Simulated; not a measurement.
# MnN2: one candidate structure, part 3 of 3

Where does MnN2 go from the start given, tetragonal zirconia type (P4_2/nmc, No. 137)?

DFT PBE, scalar-relativistic, plane waves, PAW. Earlier steps stand in the parts before.

## 5. Changing settings: ecutrho_ratio 8

File input.yaml:

```yaml
crystal:
  lattice:
    - [3.2621027674, 0.0, 0.0]
    - [0.0, 3.2621027674, 0.0]
    - [0.0, 0.0, 4.8787792258]
  atoms:
    - { symbol: Mn, position: [0.0, 0.0, 0.0], spin: 1.72 }
    - { symbol: Mn, position: [0.5, 0.5, 0.5], spin: 1.72 }
    - { symbol: "N", position: [0.0, 0.5, 0.1942819383], spin: -0.27 }
    - { symbol: "N", position: [0.0, 0.5, 0.6942819383], spin: -0.27 }
    - { symbol: "N", position: [0.5, 0.0, 0.3057180617], spin: -0.27 }
    - { symbol: "N", position: [0.5, 0.0, 0.8057180617], spin: -0.27 }
basis:
  ecutwfc: 420
  ecutrho_ratio: 8
kpoints:
  mp_grid: { grid: [12, 12, 8] }
hamiltonian:
  xc: pbe
scf:
  occupations: { method: gaussian, width: 0.1 }
output:
  forces: true
  eigenvalues: true
  stress: true
magnetization:
  spin_polarized: true
```

Started as:

```bash
> dft run input.yaml --threads 1 --pin off --max-ram 2560MiB --backend cpu --events-out ev --progress --plain --runs-dir out
```

Standard output:

```text
Warning: RAYON_NUM_THREADS=1 ignored (pool sized by the plan → 1); use --threads N
Engine: dft, aarch64-unknown-linux-gnu
Pseudopotentials: kind: paw
Pseudopotential: Mn, paw, valence charge 15, recommended cutoff 420 eV (normal), Mn.paw
Pseudopotential: N, paw, valence charge 5, recommended cutoff 420 eV (normal), N.paw
Functional definition: PBE
  parameter kappa = 0.804
  parameter beta = 0.06672455060314922
  exchange = pbe_x(kappa = kappa, mu = beta*pi^2/3)
  correlation = pbe_c(beta = beta)
Crystal: 6 atoms, lattice volume = 51.917 Å³
Basis set: ecut = 420 eV, 1033 PW (Γ), exchange–correlation on 64×64×96 points (8 copies of the dense FFT grid, shifted against one another)
Bands: 34, of which v1, the nominal top of the filled ones, is band 25 counted from 1 (24 counted from 0)
Symmetry: 16 space group operations
Space group: P42/nmc (ITA 137), of the structure as read, at distance tolerance 3.7e-5 Å
Magnetic group: BNS 137.507 (UNI 1167), of the structure as read, at distance tolerance 3.7e-5 Å
k-points: 140 of 1152
Non-local potential: Mn, projectors of the file, l = 0: 3, l = 1: 2, l = 2: 3, l = 3: 1
Non-local potential: N, projectors of the file, l = 0: 2, l = 1: 2, l = 2: 1
PAW form: soft (Blöchl's): semilocal exchange-correlation on the pseudo side does not see the compensation charge
PAW one-centre angular grid: Mn, 590 points (default); XC on 64 Gauss nodes
PAW one-centre angular grid: N, 110 points (default); XC on 64 Gauss nodes
Initial density: superposition of atomic densities (chi_scale 0.1, normalization cell, long waves kept (reshape's long-wave potential 0.00 eV rms))
Starting moments: Σ|m| = 4.52 μB on 6 of 6 sites
Initial wavefunctions: pseudopotential atomic-orbital guess
Functional: x = pbe(κ = 0.804, μ = 0.2195149727645171), c = pbe(β = 0.06672455060314922)
SCF iter   1: F=—  HF=-9318.982217 eV  |F-HF|=—  |Δ(HF+E_count)|=         —  Δρ=5.40e-2 (↑5.40e-2 ↓3.61e-2)  dr2=3.49e0  dr2_m=1.79e-1  M=2.625 μB ∫|m|=4.013 μB  β_m=0.30  ethr=3.10e-3  ⟨swp⟩=5.0  Hψ=31977  notcnv=0
Mixer restart at iter 1: flushing history
preconditioner: auto → Kerker (q_TF=auto, 2.711 Å⁻¹)  [metal: Δε(μ)=0.003 eV  Ē_g=8.670 eV  σ=0.100 eV  W_gap=0.02  n_scr=16 (ndim 8)  ℏωp=30.0 eV  f_vac=0.000  D(μ)=3.42/eV (n_scr^D=36)]
spin=Collinear: Kerker preconditioning applied to the charge; magnetization (m = ρ↑ − ρ↓) channel mixes plain (no charge-response kernel on spin).
SCF iter   2: F=—  HF=-9323.641541 eV  |F-HF|=—  |Δ(HF+E_count)|=    4.66e0  Δρ=3.05e-2 (↑3.05e-2 ↓2.46e-2)  dr2=1.21e0  dr2_m=7.98e-2  M=2.523 μB ∫|m|=4.024 μB  β_m=0.46  ethr=3.10e-3  ⟨swp⟩=2.1  Hψ=14282  notcnv=0  defer=807
SCF iter   3: F=—  HF=-9328.267343 eV  |F-HF|=—  |Δ(HF+E_count)|=    4.63e0  Δρ=1.42e-2 (↑1.31e-2 ↓1.42e-2)  dr2=2.61e-1  dr2_m=2.21e-2  M=2.444 μB ∫|m|=4.180 μB  β_m=0.70  ethr=2.42e-3  ⟨swp⟩=2.0  Hψ=11170  notcnv=0  defer=810
SCF iter   4: F=—  HF=-9328.857414 eV  |F-HF|=—  |Δ(HF+E_count)|=   5.90e-1  Δρ=8.80e-3 (↑3.91e-3 ↓8.80e-3)  dr2=6.83e-2  dr2_m=4.54e-3  M=2.400 μB ∫|m|=4.433 μB  β_m=0.85  ethr=5.21e-4  ⟨swp⟩=2.5  Hψ=17112  notcnv=0  defer=811
SCF iter   5: F=—  HF=-9328.899837 eV  |F-HF|=—  |Δ(HF+E_count)|=   4.24e-2  Δρ=5.06e-3 (↑5.06e-3 ↓1.51e-3)  dr2=1.44e-2  dr2_m=1.96e-3  M=2.428 μB ∫|m|=4.590 μB  β_m=0.93  ethr=1.37e-4  ⟨swp⟩=2.3  Hψ=16789  notcnv=0  defer=811
SCF iter   6: F=—  HF=-9328.906968 eV  |F-HF|=—  |Δ(HF+E_count)|=   7.13e-3  Δρ=2.81e-3 (↑2.81e-3 ↓1.91e-3)  dr2=9.50e-3  dr2_m=1.22e-4  M=2.426 μB ∫|m|=4.593 μB  β_m=0.96  ethr=2.87e-5  ⟨swp⟩=2.0  Hψ=13324  notcnv=0  defer=804
SCF iter   7: F=—  HF=-9328.906813 eV  |F-HF|=—  |Δ(HF+E_count)|=   1.55e-4  Δρ=3.05e-4 (↑1.86e-4 ↓3.05e-4)  dr2=1.11e-4  dr2_m=4.99e-6  M=2.419 μB ∫|m|=4.577 μB  β_m=0.98  ethr=1.90e-5  ⟨swp⟩=2.8  Hψ=16668  notcnv=0  defer=807
SCF iter   8: F=—  HF=-9328.906892 eV  |F-HF|=—  |Δ(HF+E_count)|=   7.98e-5  Δρ=1.42e-4 (↑5.49e-5 ↓1.42e-4)  dr2=1.96e-5  dr2_m=1.51e-6  M=2.419 μB ∫|m|=4.574 μB  β_m=0.99  ethr=2.21e-7  ⟨swp⟩=2.0  Hψ=13604  notcnv=0  defer=807
SCF iter   9: F=—  HF=-9328.906904 eV  |F-HF|=—  |Δ(HF+E_count)|=   1.13e-5  Δρ=3.85e-5 (↑3.00e-5 ↓3.85e-5)  dr2=2.03e-6  dr2_m=3.61e-8  M=2.419 μB ∫|m|=4.572 μB  β_m=1.00  ethr=3.91e-8  ⟨swp⟩=2.0  Hψ=13645  notcnv=0  defer=807
SCF iter  10: F=—  HF=-9328.906904 eV  |F-HF|=—  |Δ(HF+E_count)|=   3.18e-7  Δρ=3.80e-6 (↑3.72e-6 ↓3.80e-6)  dr2=1.70e-8  dr2_m=1.11e-9  M=2.419 μB ∫|m|=4.571 μB  β_m=1.00  ethr=4.05e-9  ⟨swp⟩=2.0  Hψ=13719  notcnv=0  defer=807
SCF iter  11: F=-9328.906904 eV  HF=-9328.906904 eV  |F-HF|=2.78e-9  |Δ(HF+E_count)|=   7.04e-9  Δρ=1.73e-6 (↑9.32e-7 ↓1.73e-6)  dr2=3.42e-9  dr2_m=1.44e-10  M=2.419 μB ∫|m|=4.571 μB  ethr=3.40e-11  ⟨swp⟩=7.2  Hψ=34234  notcnv=0
SCF 1 converged in 11 iterations: F = -9328.906904 eV  dr2 = 3.42e-9
SCF converged after 11 iterations
Magnetization: 2.4186 μB (26.2093 up, 23.7907 down)
Absolute magnetization: 4.5713 μB (∫|ρ↑−ρ↓|, with the PAW one-centre terms)
Spin contamination: 0.4861 ħ² per cell (⟨S²⟩ above its minimum at these occupations)
Per-site moments (μB) at R_I (Å): [(1.49493654995282, 0.7781683984472413), (1.4949365499528202, 0.7781683984472413), (-0.2341439705167003, 0.7781683984472413), (-0.23414397051670027, 0.7781683984472413), (-0.2341439705167004, 0.7781683984472413), (-0.23414397051670027, 0.7781683984472413)]
Free energy (F): -9328.906904 eV
Harris-Foulkes:  -9328.906904 eV  (|F-HF|=2.78e-9)
Internal energy: -9328.893055 eV  (E = F + TS)
E sigma→0 (E₀):  -9328.899980 eV
Entropy (-TS):   -0.013849 eV (-2.308 meV/atom)
Fermi energy:    12.987152 eV
--- Per-component energies (eV) ---
  E_band       = -457.083669
  E_kinetic    = 1117.144350
  E_local      = -4608.375996  (includes V_loc(G=0)·N_el)
  E_nonlocal   = 656.371405
  E_hartree    = 1811.834954
  E_xc         = -466.371755
  E_vxc        = -594.918027  (∫ρ·V_xc dr)
  E_paw        = -3094.860454  (= ΣΔE_a)
  E_vpaw       = -650.971550  (= ΣTr[D̂ρ^β])
  E_aug_tail   = 0.000002  (compensation charges beyond the density's cutoff)
  E_ewald      = -4744.635561
  E_smearing   = -0.013849  (= −TS)
  E_closure    = 0.000000  (closes the sum)
  Σ components = -9328.906904   (vs F -9328.906904, Δ=0.00e0)
--- Forces (eV/Å), atoms counted from 1 ---
  atom   1  Mn    -0.00000000     0.00000000    -0.00000000
  atom   2  Mn     0.00000000     0.00000000     0.00000000
  atom   3  N     -0.00000000     0.00000000    -0.00009788
  atom   4  N      0.00000000     0.00000000    -0.00009788
  atom   5  N      0.00000000     0.00000000     0.00009788
  atom   6  N     -0.00000000     0.00000000     0.00009788
  max |Σ_I F_I| component: 5.55e-17 eV/Å
--- Stress (GPa, compression-positive) ---
       -0.001375      -0.000000      -0.000000
       -0.000000      -0.001375      -0.000000
       -0.000000      -0.000000       0.011457
  P = ⅓ Tr σ = 0.0029 GPa (0.029 kbar)
--- Band table (eV; the first three rows and the last of 280) ---
  k-point 0 ↑: bands = ["-67.9705", "-67.9666", "-36.7393", "-36.6990", "-36.6723", "-36.6723", "-36.6588", "-36.6588", "-4.2944", "-1.5388", "-0.0051", "1.4905", "6.6426", "6.6935", "6.8375", "6.8375", "8.7648", "8.7648", "9.7951", "9.7951", "9.9349", "10.9056", "11.2406", "11.8160", "12.7578", "14.2512", "14.2512", "14.9088", "15.5134", "16.1593", "16.1593", "16.2346", "16.2346", "16.5255"]
  k-point 1 ↑: bands = ["-67.9704", "-67.9667", "-36.7378", "-36.7005", "-36.6718", "-36.6718", "-36.6593", "-36.6593", "-4.2224", "-1.7151", "0.0477", "1.4659", "6.4370", "6.8596", "6.8596", "7.2712", "8.5603", "8.5603", "9.8077", "10.0546", "10.0546", "10.9180", "11.2275", "11.8736", "12.5471", "14.2620", "14.2620", "14.5135", "15.6884", "15.6884", "15.7655", "16.5179", "16.5760", "16.5760"]
  k-point 2 ↑: bands = ["-67.9699", "-67.9672", "-36.7334", "-36.7050", "-36.6703", "-36.6703", "-36.6608", "-36.6608", "-4.0099", "-2.1514", "0.2024", "1.3357", "6.6569", "6.9228", "6.9228", "8.1161", "8.2165", "8.2165", "9.4242", "10.5451", "10.5451", "10.9534", "11.1903", "11.9619", "12.0451", "13.8655", "14.2727", "14.2727", "15.1439", "15.1439", "16.0522", "16.4933", "16.8021", "16.8021"]
  k-point 139 ↓: bands = ["-66.0398", "-66.0398", "-34.8553", "-34.8553", "-34.8553", "-34.8553", "-34.7660", "-34.7660", "-1.0976", "-1.0976", "-1.0976", "-1.0976", "6.2451", "6.2451", "6.7236", "6.7236", "9.7929", "9.7929", "9.7929", "9.7929", "10.4736", "10.4736", "12.9780", "12.9780", "14.3349", "14.3349", "14.8388", "14.8388", "15.0535", "15.0535", "15.0535", "15.0535", "17.2623", "17.2623"]
```

Run time: 39 s. Hardware: 1 thread of Arm Neoverse V2, shared host; peak memory 0.65 GiB.

| run | ending | energy change | pressure (GPa) | gap (eV) | abs. moment (μB) | force (eV/Å) | cycles | time |
| --- | --- | --- | --- | --- | --- | --- | --- | --- |
| step 4 | converged | 0 | 0.0 | 0.00 | 4.57 | 0.00 | - | 4.4 min |
| variant | converged | 0.0 meV/atom | 0.0 | 0.00 | 4.57 | 0.00 | 11 | 39 s |

Changing the numerical grids hardly moves the energy: 0.0 meV/atom.

## 6. Results

The summary covers parts 1 to 3. Changes of volume or cell count from the first structure of part 1.

Formation energies count from the elements, computed with the same settings in runs not shown here.

| quantity | value |
| --- | --- |
| cell | a = 3.262 Å, b = 3.262 Å, c = 4.879 Å, α = 90.00°, β = 90.00°, γ = 90.00° |
| space group | P4_2/nmc (No. 137) |
| volume | 8.65 Å³/atom |
| gap on the mesh | none (metal) |
| formation energy from the elements | +0.812 eV/atom |
| largest moment | 1.49 μB |

**Reading.** The space group stayed P4_2/nmc, and from the first guess the volume went from 9.66 to 8.65 Å³/atom. The formation energy of +0.81 eV/atom is positive, so the elements lie lower than this structure; another structure of the compound can lie lower.
